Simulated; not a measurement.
# HoTaGe3: a trial structure relaxed

The task: take a trial cell of HoTaGe3 to zero force and stress.

Program: an electronic-structure code. Level of theory: DFT PBE, scalar-relativistic, plane waves, PAW; 4f electrons in the core of a trivalent norm-conserving potential. These are calculated values, not measurements.

## (1) Starting point

It takes space group Pm-3m (No. 221, cubic). Conventional cell: a = 4.414 Å, b = 4.414 Å, c = 4.414 Å, α = 90.00°, β = 90.00°, γ = 90.00°. Around Ho (site symmetry m-3m) lie 12 Ge at 3.12 Å. Around Ta (site symmetry m-3m) lie 6 Ge at 2.21 Å. Ge (site symmetry 4/mmm) is surrounded by 2 Ta at 2.21 Å.

As a file:

```cif
data_structure
_symmetry_space_group_name_H-M 'P 1'
_symmetry_Int_Tables_number 1
_cell_length_a 4.4136
_cell_length_b 4.4136
_cell_length_c 4.4136
_cell_angle_alpha 90.000
_cell_angle_beta 90.000
_cell_angle_gamma 90.000
_cell_volume 85.97
loop_
_atom_site_label
_atom_site_type_symbol
_atom_site_fract_x
_atom_site_fract_y
_atom_site_fract_z
_atom_site_occupancy
Ho1 Ho 0.00000 0.00000 0.00000 1
Ta1 Ta 0.50000 0.50000 0.50000 1
Ge1 Ge 0.50000 0.50000 0.00000 1
Ge2 Ge 0.00000 0.50000 0.50000 1
Ge3 Ge 0.50000 0.00000 0.50000 1
```

The cell is invented: species swapped into a database cell of SmCrO3 (Pm-3m, No. 221), with Ho on the Sm sites, Ta on the Cr sites and Ge on the O sites. Its size is a rough estimate.

## (2) Probe: one point on a coarse mesh

Input file input.yaml:

```yaml
crystal:
  lattice:
    - [4.41355147, 0.0, 0.0]
    - [0.0, 4.41355147, 0.0]
    - [0.0, 0.0, 4.41355147]
  atoms:
    - { symbol: Ho, position: [0.0, 0.0, 0.0] }
    - { symbol: Ta, position: [0.5, 0.5, 0.5] }
    - { symbol: Ge, position: [0.5, 0.5, 0.0] }
    - { symbol: Ge, position: [0.0, 0.5, 0.5] }
    - { symbol: Ge, position: [0.5, 0.0, 0.5] }
basis:
  ecutwfc: 690
kpoints:
  mp_grid: { grid: [4, 4, 4] }
hamiltonian:
  xc: pbe
  pseudopotentials:
    kind: paw
    paw: { Ho: "pseudopotentials/pbe/nc/lanthanide_3plus/Ho.nc.paw" }
scf:
  occupations: { method: gaussian, width: 0.1 }
  lower_state_search: "off"
output:
  forces: true
  stress: true
  eigenvalues: true
```

Run with:

```console
$ dft run input.yaml --threads 1 --pin off --max-ram 2560MiB --backend cpu --events-out ev --progress --plain --runs-dir out
```

Log, shortened:

```text
[...]
SCF converged after 9 iterations
Free energy (F): -24013.530249 eV
[...]
E sigma→0 (E₀):  -24013.525469 eV
Entropy (-TS):   -0.009560 eV (-1.912 meV/atom)
Fermi energy:    16.085082 eV
[...]
--- Forces (eV/Å), atoms counted from 1 ---
  atom   1  Ho    -0.00000000     0.00000000    -0.00000000
  atom   2  Ta     0.00000000    -0.00000000     0.00000000
  atom   3  Ge     0.00000000    -0.00000000     0.00000000
  atom   4  Ge     0.00000000     0.00000000     0.00000000
  atom   5  Ge    -0.00000000    -0.00000000    -0.00000000
[...]
--- Stress (GPa, compression-positive) ---
       51.403449      -0.000000       0.000000
        0.000000      51.403449       0.000000
        0.000000       0.000000      51.403449
  P = ⅓ Tr σ = 51.4034 GPa (514.034 kbar)
--- Band table (eV; the first three rows and the last of 10) ---
[...]
```

Run time: 5.4 s. Hardware: 1 thread of Arm Neoverse V1, shared host; peak memory 0.4 GiB.

Read-out: pressure 51.4 GPa, largest force 0.00 eV/Å, gap on this mesh none (metal). A guess like this is first relaxed loosely on the coarse mesh.

(Continued in part 2 of 3.)
